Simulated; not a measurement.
**C7H6N2: geometry at several levels**

The task, for C7H6N2: geometry at several levels.

Method: the levels named in each step.

### Step 1. The starting structure

Bond lengths (14 of 16 bonds, heavy atoms first): C1–C2 1.343 Å, C2–C3 1.421 Å, C3–N4 1.307 Å, N4–C5 1.378 Å, C5–N6 1.298 Å, C3–C7 1.475 Å, N6–C7 1.379 Å, C7–C8 1.342 Å, C1–C9 1.488 Å, C8–C9 1.482 Å, C1–H10 1.081 Å, C2–H11 1.079 Å, C5–H12 1.075 Å, C8–H13 1.080 Å. Angles (14 of 26 angles, heavy atoms first): C1–C2–C3 118.6°, C2–C1–C9 123.8°, C2–C3–N4 131.3°, C2–C3–C7 120.0°, N4–C3–C7 108.6°, C3–N4–C5 103.8°, N4–C5–N6 117.3°, C5–N6–C7 103.8°, C3–C7–N6 106.5°, C3–C7–C8 121.9°, N6–C7–C8 131.6°, C7–C8–C9 119.5°, C1–C9–C8 116.1°, C1–C2–H11 122.2°.

Structure file:

```xyz
15

C    -2.1154    0.5423   -0.3367
C    -1.0457    1.3492   -0.2422
C     0.2305    0.7649   -0.0210
N     1.4158    1.3019    0.1039
C     2.2473    0.2207    0.2985
N     1.6997   -0.9567    0.3096
C     0.3608   -0.6988    0.1041
C    -0.7008   -1.5152    0.0119
C    -2.0463   -0.9402   -0.2246
H    -3.1007    0.9537   -0.5051
H    -1.1249    2.4220   -0.3289
H     3.3034    0.3683    0.4330
H    -0.6087   -2.5877    0.1015
H    -2.4731   -1.3870   -1.1283
H    -2.7149   -1.2637    0.5876
```

### Step 2. A rough first relaxation, PBE-D4/def2-SVP

This run stands in another session on the same molecule. It ended at:

```xyz
15

C    -2.1403    0.5508   -0.3408
C    -1.0497    1.3662   -0.2454
C     0.2374    0.7646   -0.0216
N     1.4289    1.3288    0.1055
C     2.2667    0.2207    0.3031
N     1.7237   -0.9855    0.3123
C     0.3789   -0.7026    0.1033
C    -0.7016   -1.5289    0.0103
C    -2.0510   -0.9384   -0.2209
H    -3.1416    0.9769   -0.5125
H    -1.1302    2.4599   -0.3347
H     3.3493    0.3743    0.4435
H    -0.5958   -2.6217    0.1033
H    -2.5046   -1.4079   -1.1292
H    -2.7433   -1.2834    0.5871
```

### Step 3. Relaxation, HF/STO-3G

Input file input.yaml:

```yaml
crystal:
  periodic: [false, false, false]
  atoms:
    - { symbol: C, position_ang: [-2.14025092, 0.55077874, -0.34084989] }
    - { symbol: C, position_ang: [-1.04966045, 1.36616969, -0.24544731] }
    - { symbol: C, position_ang: [0.23736713, 0.76460114, -0.02158857] }
    - { symbol: "N", position_ang: [1.42887726, 1.32883642, 0.10547855] }
    - { symbol: C, position_ang: [2.26669218, 0.2206774, 0.30313148] }
    - { symbol: "N", position_ang: [1.72371873, -0.98550748, 0.31230655] }
    - { symbol: C, position_ang: [0.3788597, -0.70262948, 0.1033064] }
    - { symbol: C, position_ang: [-0.7016118, -1.52889567, 0.01026837] }
    - { symbol: C, position_ang: [-2.05099979, -0.93837797, -0.22093] }
    - { symbol: H, position_ang: [-3.14161145, 0.97687794, -0.5124576] }
    - { symbol: H, position_ang: [-1.13022385, 2.45986081, -0.33472002] }
    - { symbol: H, position_ang: [3.34932792, 0.37428125, 0.44350759] }
    - { symbol: H, position_ang: [-0.59576884, -2.6216824, 0.10332705] }
    - { symbol: H, position_ang: [-2.50460737, -1.4079309, -1.12915581] }
    - { symbol: H, position_ang: [-2.74327843, -1.2833795, 0.5871432] }
basis:
  gaussian: { orbitals: STO-3G }
hamiltonian:
  xc: hf
relax:
  f_tol: 0.004
  max_steps: 150
```

Launch:

```console
> dft run input.yaml --threads 4 --pin off --max-ram 10240MiB --backend cpu --events-out ev --progress --plain --runs-dir out
```

The log of the run (excerpt; [...] marks lines left out):

```text
Warning: RAYON_NUM_THREADS=4 ignored (pool sized by the plan → 4); use --threads N
[...]
Functional definition: HF
[...]
812 factors; integrals over basis functions are off by at most 1.2e-5 eV
[...]
mean field -10142.39902325 eV, -372.7262893395 hartree, gradient 7.5e-5 eV, S^2 0.000000; 0 other end points of the search recorded, 0 dependent functions left out
[...]
reference -10142.39902325 eV, -372.7262893395 hartree; 31, 31 occupied and 20, 20 virtual orbitals, 812 factors
relax step   1: F+E_penalty+E_count = -10142.39902325 eV  Δ(F+E_penalty+E_count) = +0.000e0 eV  max|allowed force component| = 4.259e0 eV/Å  Δτ_max = 0.0000 Å  (37 SCF iters, accepted)
[...]
relax step   6: F+E_penalty+E_count = -10142.79797965 eV  Δ(F+E_penalty+E_count) = -1.046e-4 eV  max|allowed force component| = 1.626e-2 eV/Å  Δτ_max = 0.0011 Å  (32 SCF iters, accepted)
[...]
relax step   7: F+E_penalty+E_count = -10142.79799312 eV  Δ(F+E_penalty+E_count) = -1.346e-5 eV  max|allowed force component| = 3.727e-3 eV/Å  Δτ_max = 0.0004 Å  (33 SCF iters, accepted)
812 factors; integrals over basis functions are off by at most 1.4e-5 eV
[...]
mean field -10142.79799312 eV, -372.7409512116 hartree, gradient 1.5e-5 eV, S^2 0.000000; 1 other end points of the search recorded, 0 dependent functions left out
[...]
reference -10142.79799312 eV, -372.7409512116 hartree; 31, 31 occupied and 20, 20 virtual orbitals, 812 factors
Total energy: -10142.79799312 eV, -372.7409512116 hartree
Atom 0 at    -2.135717     0.568359    -0.340857 Å, force     0.000404     0.000188     0.000192 eV/Å
Atom 1 at    -1.084879     1.362633    -0.250221 Å, force    -0.001392    -0.000710     0.000110 eV/Å
Atom 2 at     0.244824     0.767880    -0.020767 Å, force    -0.001392     0.001163    -0.000360 eV/Å
Atom 3 at     1.409096     1.337909     0.101956 Å, force     0.003727     0.000892    -0.000033 eV/Å
Atom 4 at     2.294682     0.190154     0.308494 Å, force     0.003179    -0.002492     0.001467 eV/Å
Atom 5 at     1.763717    -0.993103     0.318689 Å, force    -0.002778    -0.002523    -0.000637 eV/Å
Atom 6 at     0.354248    -0.707886     0.100301 Å, force    -0.002885     0.001543    -0.000432 eV/Å
Atom 7 at    -0.685867    -1.516933     0.012211 Å, force     0.000813    -0.001570     0.000233 eV/Å
Atom 8 at    -2.080102    -0.951022    -0.223974 Å, force    -0.000196    -0.000473    -0.000096 eV/Å
Atom 9 at    -3.125266     0.979054    -0.509327 Å, force     0.000041     0.000369    -0.000026 eV/Å
Atom 10 at    -1.166609     2.438353    -0.338873 Å, force    -0.000466    -0.000245    -0.000100 eV/Å
Atom 11 at     3.359510     0.362512     0.445751 Å, force    -0.000659     0.003196    -0.000494 eV/Å
Atom 12 at    -0.592434    -2.595372     0.102564 Å, force     0.000598    -0.000063     0.000183 eV/Å
Atom 13 at    -2.493395    -1.396304    -1.132892 Å, force     0.000595     0.000363     0.000134 eV/Å
Atom 14 at    -2.734978    -1.272555     0.590264 Å, force     0.000411     0.000361    -0.000144 eV/Å
Dipole moment:    -0.715717    -0.187884    -0.087034 e Å
```

Wall time 3 s (4 threads of AMD EPYC 9R45 (Zen 5), shared host); peak memory 0.13 GiB.

Relaxation path:

```
step  energy from step 1 (eV)  largest force component (eV/Å)
   1                   0.0000                          4.2589
   2                  -0.3456                          1.6239
   3                  -0.3972                          0.2054
   4                  -0.3974                          0.1976
   5                  -0.3989                          0.0511
   6                  -0.3990                          0.0163
   7                  -0.3990                          0.0037
```

Step 1 is the start.

Before: Bond lengths (14 of 16 bonds, heavy atoms first): C1–C2 1.365 Å, C2–C3 1.438 Å, C3–N4 1.324 Å, N4–C5 1.403 Å, C5–N6 1.323 Å, C3–C7 1.479 Å, N6–C7 1.390 Å, C7–C8 1.363 Å, C1–C9 1.497 Å, C8–C9 1.491 Å, C1–H10 1.102 Å, C2–H11 1.100 Å, C5–H12 1.102 Å, C8–H13 1.102 Å. Angles (14 of 26 angles, heavy atoms first): C1–C2–C3 118.4°, C2–C1–C9 122.8°, C2–C3–N4 129.9°, C2–C3–C7 120.9°, N4–C3–C7 109.2°, C3–N4–C5 102.4°, N4–C5–N6 118.4°, C5–N6–C7 102.2°, C3–C7–N6 107.9°, C3–C7–C8 121.3°, N6–C7–C8 130.8°, C7–C8–C9 119.2°, C1–C9–C8 117.4°, C1–C2–H11 122.0°.

After: Bond lengths (14 of 16 bonds, heavy atoms first): C1–C2 1.320 Å, C2–C3 1.475 Å, C3–N4 1.302 Å, N4–C5 1.464 Å, C5–N6 1.297 Å, C3–C7 1.485 Å, N6–C7 1.455 Å, C7–C8 1.321 Å, C1–C9 1.525 Å, C8–C9 1.523 Å, C1–H10 1.085 Å, C2–H11 1.082 Å, C5–H12 1.087 Å, C8–H13 1.086 Å. Angles (14 of 26 angles, heavy atoms first): C1–C2–C3 119.1°, C2–C1–C9 124.4°, C2–C3–N4 130.1°, C2–C3–C7 118.7°, N4–C3–C7 111.2°, C3–N4–C5 102.2°, N4–C5–N6 117.9°, C5–N6–C7 102.5°, C3–C7–N6 106.2°, C3–C7–C8 123.1°, N6–C7–C8 130.8°, C7–C8–C9 120.2°, C1–C9–C8 114.5°, C1–C2–H11 122.1°.

### Step 4. Relaxation, HF/6-31G*

input.yaml: that of step 3 with these lines changed.

```diff
@@ -19,3 +19,3 @@
 basis:
-  gaussian: { orbitals: STO-3G }
+  gaussian: { orbitals: "6-31G*" }
 hamiltonian:
```

Launch:

```console
> dft run input.yaml --threads 4 --pin off --max-ram 10240MiB --backend cpu --events-out ev --progress --plain --runs-dir out
```

The log of the run:

```text
Warning: RAYON_NUM_THREADS=4 ignored (pool sized by the plan → 4); use --threads N
The last accepted step is kept in <dir> (removed where the run ends without a failure and the disk answers)
Engine: dft, x86_64-unknown-linux-gnu
[... 1 set-up line as earlier in the session ...]
  exchange = exact_x
  correlation = 0
1678 factors; integrals over basis functions are off by at most 4.5e-4 eV
mean field evaluation 1: about -10265.1409 eV, gradient 4.0e1 eV
mean field evaluation 2: about -10265.3140 eV, gradient 4.0e1 eV
mean field evaluation 4: about -10269.9844 eV, gradient 5.9e0 eV
mean field evaluation 8: about -10270.1177 eV, gradient 3.0e-1 eV
mean field -10270.11884849 eV, -377.4199063456 hartree, gradient 1.7e-5 eV, S^2 0.000000; 0 other end points of the search recorded, 0 dependent functions left out
the calculation of the forces begins
reference -10270.11884849 eV, -377.4199063456 hartree; 31, 31 occupied and 116, 116 virtual orbitals, 1678 factors
relax step   1: F+E_penalty+E_count = -10270.11884849 eV  Δ(F+E_penalty+E_count) = +0.000e0 eV  max|allowed force component| = 2.494e0 eV/Å  Δτ_max = 0.0000 Å  (39 SCF iters, accepted)
these checks for a lower state are left out or cut short: starts, cluster_reference, orbital_swaps, neighbouring_geometries, increment
1678 factors; integrals over basis functions are off by at most 4.1e-4 eV
mean field evaluation 16: about -10270.1388 eV, gradient 4.1e0 eV
mean field -10270.38911615 eV, -377.4298384989 hartree, gradient 2.7e-5 eV, S^2 0.000000; 0 other end points of the search recorded, 0 dependent functions left out
the calculation of the forces begins
reference -10270.38911615 eV, -377.4298384989 hartree; 31, 31 occupied and 116, 116 virtual orbitals, 1678 factors
relax step   2: F+E_penalty+E_count = -10270.38911615 eV  Δ(F+E_penalty+E_count) = -2.703e-1 eV  max|allowed force component| = 1.048e0 eV/Å  Δτ_max = 0.0545 Å  (39 SCF iters, accepted)
these checks for a lower state are left out or cut short: starts, cluster_reference, orbital_swaps, neighbouring_geometries, increment
1678 factors; integrals over basis functions are off by at most 4.0e-4 eV
mean field -10270.41217141 eV, -377.4306857640 hartree, gradient 3.4e-5 eV, S^2 0.000000; 0 other end points of the search recorded, 0 dependent functions left out
the calculation of the forces begins
reference -10270.41217141 eV, -377.4306857640 hartree; 31, 31 occupied and 116, 116 virtual orbitals, 1678 factors
relax step   3: F+E_penalty+E_count = -10270.41217141 eV  Δ(F+E_penalty+E_count) = -2.306e-2 eV  max|allowed force component| = 1.628e-1 eV/Å  Δτ_max = 0.0122 Å  (39 SCF iters, accepted)
these checks for a lower state are left out or cut short: starts, cluster_reference, orbital_swaps, neighbouring_geometries, increment
1678 factors; integrals over basis functions are off by at most 4.0e-4 eV
mean field evaluation 32: about -10270.4123 eV, gradient 5.7e-1 eV
mean field -10270.41302191 eV, -377.4307170192 hartree, gradient 3.4e-5 eV, S^2 0.000000; 0 other end points of the search recorded, 0 dependent functions left out
the calculation of the forces begins
reference -10270.41302191 eV, -377.4307170192 hartree; 31, 31 occupied and 116, 116 virtual orbitals, 1678 factors
relax step   4: F+E_penalty+E_count = -10270.41302191 eV  Δ(F+E_penalty+E_count) = -8.505e-4 eV  max|allowed force component| = 1.463e-1 eV/Å  Δτ_max = 0.0075 Å  (40 SCF iters, accepted)
these checks for a lower state are left out or cut short: starts, cluster_reference, orbital_swaps, neighbouring_geometries, increment
1678 factors; integrals over basis functions are off by at most 4.0e-4 eV
mean field -10270.41369821 eV, -377.4307418726 hartree, gradient 1.1e-5 eV, S^2 0.000000; 0 other end points of the search recorded, 0 dependent functions left out
the calculation of the forces begins
reference -10270.41369821 eV, -377.4307418726 hartree; 31, 31 occupied and 116, 116 virtual orbitals, 1678 factors
relax step   5: F+E_penalty+E_count = -10270.41369821 eV  Δ(F+E_penalty+E_count) = -6.763e-4 eV  max|allowed force component| = 4.445e-2 eV/Å  Δτ_max = 0.0042 Å  (31 SCF iters, accepted)
these checks for a lower state are left out or cut short: starts, cluster_reference, orbital_swaps, neighbouring_geometries, increment
1678 factors; integrals over basis functions are off by at most 4.0e-4 eV
mean field -10270.41373500 eV, -377.4307432246 hartree, gradient 1.2e-5 eV, S^2 0.000000; 0 other end points of the search recorded, 0 dependent functions left out
the calculation of the forces begins
reference -10270.41373500 eV, -377.4307432246 hartree; 31, 31 occupied and 116, 116 virtual orbitals, 1678 factors
relax step   6: F+E_penalty+E_count = -10270.41373500 eV  Δ(F+E_penalty+E_count) = -3.679e-5 eV  max|allowed force component| = 1.445e-2 eV/Å  Δτ_max = 0.0007 Å  (29 SCF iters, accepted)
these checks for a lower state are left out or cut short: starts, cluster_reference, orbital_swaps, neighbouring_geometries, increment
1678 factors; integrals over basis functions are off by at most 4.0e-4 eV
mean field -10270.41374542 eV, -377.4307436079 hartree, gradient 7.2e-5 eV, S^2 0.000000; 0 other end points of the search recorded, 0 dependent functions left out
the calculation of the forces begins
reference -10270.41374542 eV, -377.4307436079 hartree; 31, 31 occupied and 116, 116 virtual orbitals, 1678 factors
relax step   7: F+E_penalty+E_count = -10270.41374542 eV  Δ(F+E_penalty+E_count) = -1.043e-5 eV  max|allowed force component| = 2.815e-3 eV/Å  Δτ_max = 0.0005 Å  (26 SCF iters, accepted)
1678 factors; integrals over basis functions are off by at most 4.0e-4 eV
mean field evaluation 64: about -10270.4137 eV, gradient 3.2e-4 eV
mean field -10270.41374542 eV, -377.4307436079 hartree, gradient 7.2e-5 eV, S^2 0.000000; 1 other end points of the search recorded, 0 dependent functions left out
the calculation of the forces begins
reference -10270.41374542 eV, -377.4307436079 hartree; 31, 31 occupied and 116, 116 virtual orbitals, 1678 factors
Total energy: -10270.41374542 eV, -377.4307436079 hartree
Atom 0 at    -2.118562     0.557007    -0.337599 Å, force    -0.000501    -0.000255    -0.000263 eV/Å
Atom 1 at    -1.060826     1.356689    -0.246390 Å, force     0.000659     0.000788     0.000067 eV/Å
Atom 2 at     0.236592     0.748341    -0.020546 Å, force    -0.000349     0.000269    -0.000187 eV/Å
Atom 3 at     1.388107     1.297050     0.101842 Å, force     0.001155    -0.002815     0.001033 eV/Å
Atom 4 at     2.238546     0.198747     0.300047 Å, force     0.000333     0.000072    -0.001518 eV/Å
Atom 5 at     1.718732    -0.966881     0.310486 Å, force    -0.000997    -0.000262     0.000735 eV/Å
Atom 6 at     0.364338    -0.704245     0.101494 Å, force     0.000674     0.001429    -0.000241 eV/Å
Atom 7 at    -0.683060    -1.512039     0.012306 Å, force    -0.001414    -0.000263    -0.000245 eV/Å
Atom 8 at    -2.050511    -0.941154    -0.220566 Å, force     0.000162    -0.000395     0.000356 eV/Å
Atom 9 at    -3.096984     0.972598    -0.504843 Å, force     0.000707     0.000018     0.000201 eV/Å
Atom 10 at    -1.133573     2.424562    -0.333185 Å, force    -0.000826    -0.000809    -0.000084 eV/Å
Atom 11 at     3.289576     0.367504     0.435494 Å, force    -0.000557     0.001227     0.000194 eV/Å
Atom 12 at    -0.579647    -2.578537     0.103255 Å, force     0.000587     0.000713     0.000031 eV/Å
Atom 13 at    -2.473279    -1.384230    -1.122365 Å, force     0.000233     0.000254     0.000410 eV/Å
Atom 14 at    -2.712618    -1.261730     0.583888 Å, force     0.000134     0.000029    -0.000487 eV/Å
Dipole moment:    -0.860866    -0.154392    -0.109781 e Å
```

Run time: 9.6 s. Hardware: 4 threads of AMD EPYC 9R45 (Zen 5), shared host; peak memory 0.45 GiB.

The steps of the relaxation:

```
step  E - E(step 1) (eV)  largest force component (eV/Å)
   1              0.0000                          2.4936
   2             -0.2703                          1.0483
   3             -0.2933                          0.1628
   4             -0.2942                          0.1463
   5             -0.2949                          0.0444
   6             -0.2949                          0.0144
   7             -0.2949                          0.0028
```

Step 1 is the start.

Before: Bond lengths (14 of 16 bonds, heavy atoms first): C1–C2 1.365 Å, C2–C3 1.438 Å, C3–N4 1.324 Å, N4–C5 1.403 Å, C5–N6 1.323 Å, C3–C7 1.479 Å, N6–C7 1.390 Å, C7–C8 1.363 Å, C1–C9 1.497 Å, C8–C9 1.491 Å, C1–H10 1.102 Å, C2–H11 1.100 Å, C5–H12 1.102 Å, C8–H13 1.102 Å. Angles (14 of 26 angles, heavy atoms first): C1–C2–C3 118.4°, C2–C1–C9 122.8°, C2–C3–N4 129.9°, C2–C3–C7 120.9°, N4–C3–C7 109.2°, C3–N4–C5 102.4°, N4–C5–N6 118.4°, C5–N6–C7 102.2°, C3–C7–N6 107.9°, C3–C7–C8 121.3°, N6–C7–C8 130.8°, C7–C8–C9 119.2°, C1–C9–C8 117.4°, C1–C2–H11 122.0°.

After: Bond lengths (14 of 16 bonds, heavy atoms first): C1–C2 1.329 Å, C2–C3 1.451 Å, C3–N4 1.281 Å, N4–C5 1.403 Å, C5–N6 1.276 Å, C3–C7 1.463 Å, N6–C7 1.395 Å, C7–C8 1.326 Å, C1–C9 1.504 Å, C8–C9 1.500 Å, C1–H10 1.076 Å, C2–H11 1.074 Å, C5–H12 1.073 Å, C8–H13 1.075 Å. Angles (14 of 26 angles, heavy atoms first): C1–C2–C3 118.0°, C2–C1–C9 123.9°, C2–C3–N4 129.7°, C2–C3–C7 120.5°, N4–C3–C7 109.8°, C3–N4–C5 102.9°, N4–C5–N6 118.0°, C5–N6–C7 102.8°, C3–C7–N6 106.5°, C3–C7–C8 122.0°, N6–C7–C8 131.5°, C7–C8–C9 119.9°, C1–C9–C8 115.6°, C1–C2–H11 122.6°.

(Part 1 of 2 ends here.)
